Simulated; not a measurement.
# C3H9Al: the cost of one run

The runs use an electronic-structure code, Gaussian basis; PBE0-D4/def2-TZVP structures, single points in def2-TZVPP, no counterpoise correction.

Levels: SPW92, PBE-D4, BLYP-D4, r2SCAN-D4, B97M-V, PBE0-D4, B3LYP-D4, r2SCAN0-D4, BHLYP-D4, CAM-B3LYP-D4, wB97X-V, wB97M-V, B2PLYP, PBE-QIDH, RPA on PBE, Hartree-Fock, MP2, CCSD, CCSD(T).

Cores are frozen in the correlated methods. B3LYP uses VWN-RPA correlation. B2PLYP carries no dispersion term here.

**1. Starting geometry**

The complex: 17 atoms, charge 0, spin multiplicity 1.

Atoms are counted from 1 here; the program's logs count them from 0.

Bond lengths: Al1–C2 1.974 Å, Al1–C3 1.969 Å, Al1–C4 1.969 Å, C2–H7 1.095 Å, C2–H8 1.095 Å, C2–H9 1.097 Å, C3–H10 1.097 Å, C3–H11 1.095 Å, C3–H12 1.094 Å, C4–H13 1.094 Å, C4–H14 1.097 Å, C4–H15 1.095 Å, C5–C6 1.202 Å, C5–H16 1.066 Å, C6–H17 1.066 Å. Angles: C2–Al1–C3 118.1°, C2–Al1–C4 118.1°, C3–Al1–C4 119.1°, Al1–C2–H7 113.4°, Al1–C2–H8 113.4°, Al1–C2–H9 108.6°, H7–C2–H8 108.2°, H7–C2–H9 106.3°, H8–C2–H9 106.3°, Al1–C3–H10 109.9°, Al1–C3–H11 113.3°, Al1–C3–H12 112.4°, H10–C3–H11 106.4°, H10–C3–H12 106.7°, H11–C3–H12 107.7°, Al1–C4–H13 112.4°, Al1–C4–H14 109.9°, Al1–C4–H15 113.3° and more.

Coordinates:

```
Al   -0.0945    0.0548    0.3649
C     0.0987    2.0179    0.2833
C    -1.9123   -0.6993    0.3190
C     1.3508   -0.9836    1.2064
C     0.4412   -0.9696   -1.9336
C     0.6052    0.1989   -2.1609
H    -0.5905    2.4941   -0.4213
H     1.1151    2.3456    0.0427
H    -0.1337    2.4344    1.2710
H    -2.4197   -0.5093    1.2724
H    -1.9284   -1.7838    0.1702
H    -2.5317   -0.2477   -0.4620
H     2.3424   -0.6721    0.8637
H     1.3328   -0.8363    2.2930
H     1.2647   -2.0619    1.0384
H     0.3058   -2.0149   -1.7714
H     0.7540    1.2324   -2.3761
```

Its parts: C₃H₉Al holds atoms 1, 2, 3, 4, 7, 8, 9, 10, 11, 12, 13, 14, 15; C₂H₂ holds atoms 5, 6, 16, 17. Each part counts its atoms afresh in its own runs.

**2. Relaxing C₃H₉Al alone**

The input, relax-a/in.yaml:

```yaml
crystal:
  periodic: [false, false, false]
  atoms:
    - {symbol: Al, position_ang: [-0.094456, 0.054819, 0.364913]}
    - {symbol: C, position_ang: [0.098744, 2.017885, 0.283279]}
    - {symbol: C, position_ang: [-1.912250, -0.699326, 0.318964]}
    - {symbol: C, position_ang: [1.350817, -0.983577, 1.206410]}
    - {symbol: H, position_ang: [-0.590465, 2.494129, -0.421253]}
    - {symbol: H, position_ang: [1.115070, 2.345581, 0.042700]}
    - {symbol: H, position_ang: [-0.133672, 2.434371, 1.271020]}
    - {symbol: H, position_ang: [-2.419731, -0.509286, 1.272430]}
    - {symbol: H, position_ang: [-1.928391, -1.783766, 0.170191]}
    - {symbol: H, position_ang: [-2.531705, -0.247650, -0.462028]}
    - {symbol: H, position_ang: [2.342393, -0.672131, 0.863682]}
    - {symbol: H, position_ang: [1.332766, -0.836331, 2.293030]}
    - {symbol: H, position_ang: [1.264746, -2.061900, 1.038438]}
basis:
  gaussian: {orbitals: def2-TZVP}
hamiltonian: {xc: pbe0, dispersion: d4}
relax: {f_tol: 0.005, max_steps: 200}
```

Started as:

```bash
$ dft run in.yaml --threads 4 --pin off --events-out ev --progress --plain --max-ram 46080MiB --backend cuda --devices 0, --max-vram 37GiB
```

Q: Estimate wall time and peak memory on 1 × a share of an NVIDIA H100 with 4 threads of AMD EPYC 7R13, shared host.

About 9 s, with a peak of 0.86 GiB on the host.
